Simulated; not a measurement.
# Mg2TeS (ordered alloy on wurtzite lattice): optics inputs, tried as typed

Which of these optics inputs for Mg2TeS (ordered alloy on wurtzite lattice) end well? Each is run as it stands.

Method: plane waves, PAW; the settings change from run to run, as each input shows.

## (1) Starting point

It takes space group P3m1 (No. 156, trigonal). Conventional cell: a = 4.292 Å, b = 4.292 Å, c = 6.981 Å, α = 90.00°, β = 90.00°, γ = 120.00°. S (site symmetry 3m) is surrounded by 4 Mg at 2.44 to 2.55 Å. Te (site symmetry 3m) has 4 Mg at 2.72 to 2.80 Å in its first shell of neighbours. Around Mg (site symmetry 3m) lie 1 S at 2.44 Å and 3 Te at 2.72 Å. Mg (site symmetry 3m) has 3 S at 2.55 Å and 1 Te at 2.80 Å in its first shell of neighbours.

Coordinates:

```
S Te Mg
1.0
     4.29200    0.00000    0.00000
    -2.14600    3.71698    0.00000
     0.00000    0.00000    6.98122
S Te Mg
1 1 2
Direct
  0.66667 0.33333 0.00578
  0.33333 0.66667 0.49519
  0.66667 0.33333 0.65560
  0.33333 0.66667 0.09343
```

The cell was relaxed beforehand with r2SCAN; those runs aren't shown. No run includes spin-orbit coupling, which matters for Te.

For scale, an earlier run with the standard settings (PBE, 6×6×4, gaussian width 0.1 eV, scissors 0 eV) gave ε∞ 5.36 (xx, yy), 5.60 (zz); tallest peak of ε₂: 11.6 at 5.35 eV.

## (2) Input 1

input.yaml reads:

```yaml
crystal:
  lattice:
    - [4.2919952773, 0.0, 0.0]
    - [-2.1459976387, 3.7169769431, 0.0]
    - [0.0, 0.0, 6.981215192]
  atoms:
    - { symbol: S, position: [0.6666666667, 0.3333333333, 0.0057843922] }
    - { symbol: Te, position: [0.3333333333, 0.6666666667, 0.4951852987] }
    - { symbol: Mg, position: [0.6666666667, 0.3333333333, 0.6556041721] }
    - { symbol: Mg, position: [0.3333333333, 0.6666666667, 0.093426137] }
kpoints:
  mp_grid: { grid: [6, 6, 4] }
hamiltonian:
  xc: pbesol
scf:
  occupations: { method: fixed }
output:
  optics:
    e_range: [0, 15]
    de: 0.1
    sigma: 0.15
    scissors: 2.5
    scheme: fermi_dirac
    bands: { spectra_wanted_up_to: 15 }
    eta: 0.1
```

The run is started by

```bash
> dft run input.yaml --threads 4 --pin off --max-ram 3686MiB --backend cpu --events-out ev --progress --plain --runs-dir out
```

The program printed:

```text
Error: YAML parse error: error: line 25 column 5: unknown field `eta`, expected one of e_range, de, sigma, scheme, scissors, drude_damping, nscf_kmesh, kdotp_interpolation, bands, direct_gap_floor, off_mesh_gap_check, smearing_carriers
  --> <input>:25:5
   |
23 |     scheme: fermi_dirac
24 |     bands: { spectra_wanted_up_to: 15 }
25 |     eta: 0.1
   |     ^ unknown field `eta`, expected one of e_range, de, sigma, scheme, scissors, drude_damping, nscf_kmesh, kdotp_interpolation, bands, direct_gap_floor, off_mesh_gap_check, smearing_carriers
26 | checkpoint: { write: ck, compress: false, write_wavefunctions: false,…
   |
```

Wall time 0.02 s (4 threads of Arm Neoverse V1, shared host); peak memory 0.022 GiB.

**Diagnosis.** The program refused the input. Optics has no key eta. Fix: remove it; the width is sigma.

## (3) Input 2

Edit input.yaml of step 2 so:

```diff
@@ -18,8 +18,11 @@
   optics:
-    e_range: [0, 15]
+    e_range: [2, 30]
     de: 0.1
-    sigma: 0.15
-    scissors: 2.5
-    scheme: fermi_dirac
-    bands: { spectra_wanted_up_to: 15 }
-    eta: 0.1
+    sigma: 0.4
+    scissors: 1.0
+    scheme: gaussian
+    bands: auto
+  write_density: true
+  write_potential: true
+  elf: true
+  volumetric_format: npy
```

The run is started by

```bash
> dft run input.yaml --threads 4 --pin off --max-ram 3686MiB --backend cpu --events-out ev --progress --plain --runs-dir out
```

The program printed:

```text
Warning: RAYON_NUM_THREADS=4 ignored (pool sized by the plan → 4); use --threads N
Engine: dft, aarch64-unknown-linux-gnu
Pseudopotentials: kind: paw
Pseudopotential: S, paw, valence charge 6, recommended cutoff 420 eV (normal), S.paw
Pseudopotential: Te, paw, valence charge 16, recommended cutoff 420 eV (normal), Te.paw
Pseudopotential: Mg, paw, valence charge 10, recommended cutoff 420 eV (normal), Mg.paw
Functional definition: PBEsol
  exchange = pbesol_x
  correlation = pbesol_c
Crystal: 4 atoms, lattice volume = 111.373 Å³
Basis set: ecut = 420 eV, 2189 PW (Γ)
Bands: 26, of which v1, the nominal top of the filled ones, is band 21 counted from 1 (20 counted from 0)
Symmetry: 6 space group operations
Space group: P3m1 (ITA 156), of the structure as read, at distance tolerance 4.8e-5 Å
k-points: 24 of 144 (time reversal used)
Non-local potential: S, projectors of the file, l = 0: 2, l = 1: 2, l = 2: 2
Non-local potential: Te, projectors of the file, l = 0: 2, l = 1: 2, l = 2: 2, l = 3: 2
Non-local potential: Mg, projectors of the file, l = 0: 3, l = 1: 2, l = 2: 1
PAW form: soft (Blöchl's): semilocal exchange-correlation on the pseudo side does not see the compensation charge
PAW frozen core: S, regenerated for the run's functional, and the local potential with it (the file was generated under x = pbe(κ = 0.804, μ = 0.2195149727645171), c = pbe(β = 0.06672455060314922))
PAW frozen core: Te, regenerated for the run's functional, and the local potential with it (the file was generated under x = pbe(κ = 0.804, μ = 0.2195149727645171), c = pbe(β = 0.06672455060314922))
PAW frozen core: Mg, regenerated for the run's functional, and the local potential with it (the file was generated under x = pbe(κ = 0.804, μ = 0.2195149727645171), c = pbe(β = 0.06672455060314922))
PAW one-centre angular grid: S, 110 points (default); XC on 64 Gauss nodes
PAW one-centre angular grid: Te, 590 points (default); XC on 64 Gauss nodes
PAW one-centre angular grid: Mg, 110 points (default); XC on 64 Gauss nodes
Initial density: superposition of atomic densities (neutral atoms: chi_scale 0, normalization atom), corrected by the library's trained network
Initial wavefunctions: pseudopotential atomic-orbital guess
Functional: x = pbesol(κ = 0.804, μ = 0.12345679012345678), c = pbesol(β = 0.046)
SCF iter   1: F=—  HF=-11614.767357 eV  |F-HF|=—  |Δ(HF+E_count)|=         —  Δρ=2.75e-3  dr2=1.54e-2  ethr=1.77e-3  ⟨swp⟩=5.0  Hψ=2412  notcnv=0  defer=68
preconditioner: auto → Resta (q_TF=auto, 2.319 Å⁻¹)  ε∞=3.4  [insulator: Δε(μ)=1.543 eV  Ē_g=9.002 eV  n_scr=22 (ndim 8)  ℏωp=14.1 eV  f_vac=0.066  ε∞_Penn≈3.4]
SCF iter   2: F=—  HF=-11614.759941 eV  |F-HF|=—  |Δ(HF+E_count)|=   7.42e-3  Δρ=1.26e-3  dr2=2.88e-3  ethr=3.66e-5  ⟨swp⟩=2.3  Hψ=1126  notcnv=0  defer=72
SCF iter   3: F=—  HF=-11614.759277 eV  |F-HF|=—  |Δ(HF+E_count)|=   6.64e-4  Δρ=3.50e-4  dr2=1.65e-4  ethr=6.86e-6  ⟨swp⟩=2.3  Hψ=1113  notcnv=0  defer=72
SCF iter   4: F=—  HF=-11614.759269 eV  |F-HF|=—  |Δ(HF+E_count)|=   8.30e-6  Δρ=1.37e-4  dr2=4.04e-5  ethr=3.93e-7  ⟨swp⟩=2.0  Hψ=1069  notcnv=0  defer=72
SCF iter   5: F=—  HF=-11614.759277 eV  |F-HF|=—  |Δ(HF+E_count)|=   8.42e-6  Δρ=3.25e-5  dr2=1.23e-6  ethr=9.61e-8  ⟨swp⟩=2.0  Hψ=768  notcnv=0  defer=39
SCF iter   6: F=—  HF=-11614.759276 eV  |F-HF|=—  |Δ(HF+E_count)|=   9.93e-7  Δρ=1.07e-5  dr2=1.36e-7  ethr=2.94e-9  ⟨swp⟩=2.0  Hψ=1107  notcnv=0  defer=28
SCF iter   7: F=—  HF=-11614.759276 eV  |F-HF|=—  |Δ(HF+E_count)|=   1.06e-7  Δρ=3.30e-6  dr2=1.60e-8  ethr=3.23e-10  ⟨swp⟩=2.0  Hψ=1070  notcnv=0  defer=28
SCF iter   8: F=—  HF=-11614.759276 eV  |F-HF|=—  |Δ(HF+E_count)|=   1.78e-8  Δρ=9.00e-7  dr2=1.34e-9  ethr=3.81e-11  ⟨swp⟩=2.0  Hψ=1104  notcnv=0  defer=28
SCF iter   9: F=—  HF=-11614.759276 eV  |F-HF|=—  |Δ(HF+E_count)|=  6.77e-10  Δρ=2.98e-7  dr2=1.60e-10  ethr=3.19e-12  ⟨swp⟩=2.0  Hψ=1056  notcnv=0  defer=28
SCF iter  10: F=-11614.759276 eV  HF=-11614.759276 eV  |F-HF|=5.46e-12  |Δ(HF+E_count)|=  4.55e-11  Δρ=6.80e-8  dr2=7.53e-12  ethr=1.00e-12  ⟨swp⟩=8.8  Hψ=3221  notcnv=0
SCF 1 converged in 10 iterations: F = -11614.759276 eV  dr2 = 7.53e-12
NSCF: frozen V_eff on 24 k-points
Optics k sum: 0 of 24 k-points
[...]
WARN: the run was ended behind the SCF: a stop after 1 completed k-points of the optical sum inside the mesh's cells. The result of record stands; what else was asked for is given out only as far as it was finished by then, or is formed of that. The run will not end as completed
SCF converged after 10 iterations
Free energy (F): -11614.759276 eV
Harris-Foulkes:  -11614.759276 eV  (|F-HF|=5.46e-12)
Internal energy: -11614.759276 eV  (E = F + TS)
E sigma→0 (E₀):  -11614.759276 eV
Fermi energy:    4.649654 eV
--- Per-component energies (eV) ---
  E_band       = -1031.359659
  E_kinetic    = 439.959210
  E_local      = -5258.174513  (includes V_loc(G=0)·N_el)
  E_nonlocal   = -86.572050
  E_hartree    = 2290.346844
  E_xc         = -277.314696
  E_vxc        = -266.597811  (∫ρ·V_xc dr)
  E_paw        = -5732.414656  (= ΣΔE_a)
  E_vpaw       = -440.667996  (= ΣTr[D̂ρ^β])
  E_aug_tail   = -0.000187  (compensation charges beyond the density's cutoff)
  E_ewald      = -2991.143718
  E_core_change = 0.554489  (= ΣΔE_core)
  E_smearing   = -0.000000  (= −TS)
  E_closure    = -0.000000  (closes the sum)
  Σ components = -11614.759276   (vs F -11614.759276, Δ=0.00e0)
--- Band table (eV; the first three rows and the last of 24) ---
  k-point 0: bands = ["-70.7200", "-70.0023", "-37.6778", "-37.6519", "-37.6519", "-36.9548", "-36.9548", "-36.9297", "-30.5883", "-30.5766", "-30.5766", "-30.5483", "-30.5483", "-7.5427", "-5.6897", "0.5707", "2.7341", "2.7341", "3.7926", "4.6497", "4.6497", "6.1168", "8.1980", "10.1807", "10.1807", "10.6754"]
  k-point 1: bands = ["-70.7200", "-70.0023", "-37.6778", "-37.6519", "-37.6519", "-36.9548", "-36.9548", "-36.9297", "-30.5883", "-30.5766", "-30.5766", "-30.5483", "-30.5483", "-7.5247", "-5.7355", "0.9100", "2.7428", "2.7428", "3.0248", "4.6321", "4.6321", "6.7929", "8.4148", "10.0847", "10.1590", "10.1590"]
  k-point 2: bands = ["-70.7200", "-70.0023", "-37.6778", "-37.6519", "-37.6519", "-36.9548", "-36.9548", "-36.9297", "-30.5883", "-30.5766", "-30.5766", "-30.5483", "-30.5483", "-7.5059", "-5.7813", "1.7017", "1.9492", "2.7517", "2.7517", "4.6143", "4.6143", "7.3982", "8.6813", "9.5631", "10.2211", "10.2211"]
  k-point 23: bands = ["-70.7199", "-70.0023", "-37.6777", "-37.6525", "-37.6524", "-36.9552", "-36.9550", "-36.9296", "-30.5875", "-30.5773", "-30.5768", "-30.5475", "-30.5475", "-7.1594", "-5.0625", "0.7512", "1.1764", "1.4864", "2.3325", "3.0666", "3.5676", "8.4315", "8.5244", "8.9995", "9.8200", "10.4494"]
Error: SIGTERM received: cancelled by the caller after 1 completed k-points of the optical sum inside the mesh's cells, in an analysis behind the self-consistent cycle: that cycle's result was reported, and what else the deck asks for behind it is given out only as far as it was finished by then, or is formed of that: a resume of the run directory makes the rest
```

It took 1.9 min on 4 threads of Arm Neoverse V1, shared host.

The run hit its time limit.

## (4) Summary

| input | settings | ended | fault | time |
| --- | --- | --- | --- | --- |
| 1 | PBEsol, 6×6×4, fermi-dirac width 0.15 eV, scissors 2.5 eV | refused | optics has no key eta | 0.02 s |
| 2 | PBEsol, 6×6×4, gaussian width 0.4 eV, scissors 1 eV | out of time |  | 1.9 min |

1 refused, 1 out of time. No run passed without a fault or warning, so no result is quoted.
